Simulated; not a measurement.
# Molecular dynamics of H18S8O

input.yaml

```yaml
accuracy: low
crystal:
  lattice:
    - [8.077988, 0.0, 0.0]
    - [0.0, 5.712, 0.0]
    - [0.0, 0.0, 20.058491]
  atoms:
    - { symbol: H, position: [0.25, 0.25, 0.0498542] }
    - { symbol: H, position: [0.0, 0.25, 0.1505346] }
    - { symbol: S, position: [0.0, 0.0, 0.0498542] }
    - { symbol: H, position: [0.0, 0.75, 0.1505346] }
    - { symbol: H, position: [0.25, 0.75, 0.0498542] }
    - { symbol: S, position: [0.75, 0.5, 0.1505346] }
    - { symbol: H, position: [0.5, 0.75, 0.1505346] }
    - { symbol: H, position: [0.75, 0.75, 0.0498542] }
    - { symbol: S, position: [0.25, 0.5, 0.1505346] }
    - { symbol: H, position: [0.75, 0.25, 0.0498542] }
    - { symbol: H, position: [0.5, 0.25, 0.1505346] }
    - { symbol: S, position: [0.5, 0.0, 0.0498542] }
    - { symbol: H, position: [0.75, 0.25, 0.251215] }
    - { symbol: H, position: [0.5, 0.25, 0.3518954] }
    - { symbol: S, position: [0.5, 0.0, 0.251215] }
    - { symbol: H, position: [0.5, 0.75, 0.3518954] }
    - { symbol: H, position: [0.75, 0.75, 0.251215] }
    - { symbol: S, position: [0.25, 0.5, 0.3518954] }
    - { symbol: H, position: [1.0, 0.75, 0.3518954] }
    - { symbol: H, position: [0.25, 0.75, 0.251215] }
    - { symbol: S, position: [0.75, 0.5, 0.3518954] }
    - { symbol: H, position: [0.25, 0.25, 0.251215] }
    - { symbol: H, position: [1.0, 0.25, 0.3518954] }
    - { symbol: S, position: [1.0, 0.0, 0.251215] }
    - { symbol: O, position: [0.7548912, -0.0058526, 0.4611639] }
    - { symbol: H, position: [0.8105299, -0.1500168, 0.4711347] }
    - { symbol: H, position: [0.8343313, 0.1139522, 0.4711347] }
basis:
  ecutwfc: 420.0
kpoints:
  mp_grid: { grid: [2, 2, 1] }
hamiltonian:
  xc: pbe
  dispersion: d3bj
scf:
  occupations: { method: fermi_dirac, width: 0.05 }
  lower_state_search: "off"
md:
  timestep: 0.5
  n_steps: 110
  ensemble: nve
  initial_velocities: zero
  seed: 489827
  initial_site_velocities:
    - { site: 24, velocity: [0.0, 0.0, -0.029273] }
    - { site: 25, velocity: [0.0, 0.0, -0.029273] }
    - { site: 26, velocity: [0.0, 0.0, -0.029273] }
  constraints: [{ sites: [0, 2, 4, 7, 9, 11] }]
```

Launched with:

```bash
$ dft run input.yaml --threads 1 --pin off --max-ram 3072MiB --backend cpu --events-out ev --progress --plain --runs-dir out
```

It starts from an unrelaxed structure (largest force component 1.46 eV/Å).

Output, in part (step lines):

```
md step     0: t =     0.00 fs  T =   294.7 K  F+E_penalty+E_count = -8034.72401166 eV  E_kin = 0.799977 eV  conserved = -8033.92403477 eV  (8 SCF iters)
md step     9: t =     4.50 fs  T =   465.5 K  F+E_penalty+E_count = -8035.18764359 eV  E_kin = 1.263567 eV  conserved = -8033.92407706 eV  (3 SCF iters)
md step    10: t =     5.00 fs  T =   505.1 K  F+E_penalty+E_count = -8035.29516747 eV  E_kin = 1.371070 eV  conserved = -8033.92409733 eV  (6 SCF iters)
md step    11: t =     5.50 fs  T =   549.1 K  F+E_penalty+E_count = -8035.41460334 eV  E_kin = 1.490460 eV  conserved = -8033.92414342 eV  (3 SCF iters)
md step    12: t =     6.00 fs  T =   597.2 K  F+E_penalty+E_count = -8035.54527193 eV  E_kin = 1.621078 eV  conserved = -8033.92419351 eV  (3 SCF iters)
md step    13: t =     6.50 fs  T =   649.2 K  F+E_penalty+E_count = -8035.68643783 eV  E_kin = 1.762218 eV  conserved = -8033.92421953 eV  (3 SCF iters)
md step    14: t =     7.00 fs  T =   705.0 K  F+E_penalty+E_count = -8035.83776143 eV  E_kin = 1.913567 eV  conserved = -8033.92419481 eV  (3 SCF iters)
md step    15: t =     7.50 fs  T =   764.6 K  F+E_penalty+E_count = -8035.99970984 eV  E_kin = 2.075605 eV  conserved = -8033.92410474 eV  (3 SCF iters)
[... lines left out ...]
```

The steps, from the saved trajectory:

```
time (fs)  T (K)  potential energy less start (eV)  conserved less start (meV/atom)
      0.0    295                             0.000                             0.00
      1.5    316                            -0.058                            -0.01
      3.0    373                            -0.213                            -0.01
      4.5    465                            -0.464                             0.00
      6.0    597                            -0.821                            -0.01
      7.5    765                            -1.276                             0.00
      9.0    974                            -1.845                             0.02
     10.5   1257                            -2.610                             0.06
     12.0   1673                            -3.738                             0.15
     13.5   2365                            -5.611                             0.31
     15.0   3560                            -8.852                             0.46
     16.5   5457                           -14.005                             0.26
     18.0   7818                           -20.485                            -2.35
     19.5   7437                           -19.605                            -8.06
     21.0   3614                            -8.942                             2.53
     22.5   5350                           -13.810                            -3.20
     24.0   7170                           -18.785                            -4.53
     25.5   6051                           -15.641                            -0.61
     27.0   4223                           -10.651                             0.48
     28.5   3049                            -7.463                             0.47
     30.0   2493                            -5.955                             0.41
     31.5   2466                            -5.882                             0.42
     33.0   2933                            -7.162                             0.01
     34.5   3215                            -7.975                            -1.75
     36.0   3246                            -8.108                            -3.54
     37.5   3610                            -9.068                            -2.53
     39.0   4322                           -10.942                            -0.34
     40.5   4982                           -12.726                            -0.08
     42.0   5561                           -14.313                            -0.68
     43.5   5554                           -14.286                            -0.32
     45.0   6368                           -16.531                            -1.69
     46.5   7220                           -18.814                            -0.54
     48.0   7570                           -19.765                            -0.65
     49.5   7436                           -19.408                            -0.92
     51.0   6757                           -17.545                            -0.13
     52.5   6445                           -16.685                             0.37
     54.0   6904                           -17.962                            -0.73
```

The run went to its last step. The conserved energy wandered by up to 8.1 meV per atom (net -0.6 meV per atom), which is poor conservation. A run of 0.055 ps of so small a system gives no equilibrium averages. Limits of this set-up: coarse k mesh, thin slab, slab without dipole correction, low accuracy level.

Mean squared displacements from the first frame to the last: H 2.47 Å², S 0.27 Å², O 2.42 Å².

Last frame:

```xyz
27
Lattice="8.0780 0.0000 0.0000 0.0000 5.7120 0.0000 0.0000 0.0000 20.0585" Properties=species:S:1:pos:R:3
H 2.019 1.428 1.000
H 0.142 1.846 2.503
S 0.000 0.000 1.000
H -0.828 3.758 2.468
H 2.019 4.284 1.000
S 6.075 2.866 2.092
H 4.106 3.892 2.617
H 6.059 4.284 1.000
S 2.043 2.847 2.086
H 6.059 1.428 1.000
H 3.223 1.851 2.545
S 4.039 0.000 1.000
H 4.504 1.334 4.778
H 1.883 1.941 7.856
S 4.139 0.004 4.996
H 1.557 4.133 7.702
H 4.273 4.157 4.513
S 2.199 2.852 6.659
H 5.784 4.109 7.042
H 0.247 4.314 4.809
S 6.134 2.860 6.587
H 0.258 1.385 4.909
H 5.495 1.619 7.534
S 8.229 -0.018 5.037
O 6.106 -0.001 7.694
H 6.498 -0.922 8.007
H 6.935 0.493 7.860
```

Time of the run: 19 min on 1 thread of Arm Neoverse V2 (shared host), peak memory 1 GiB.
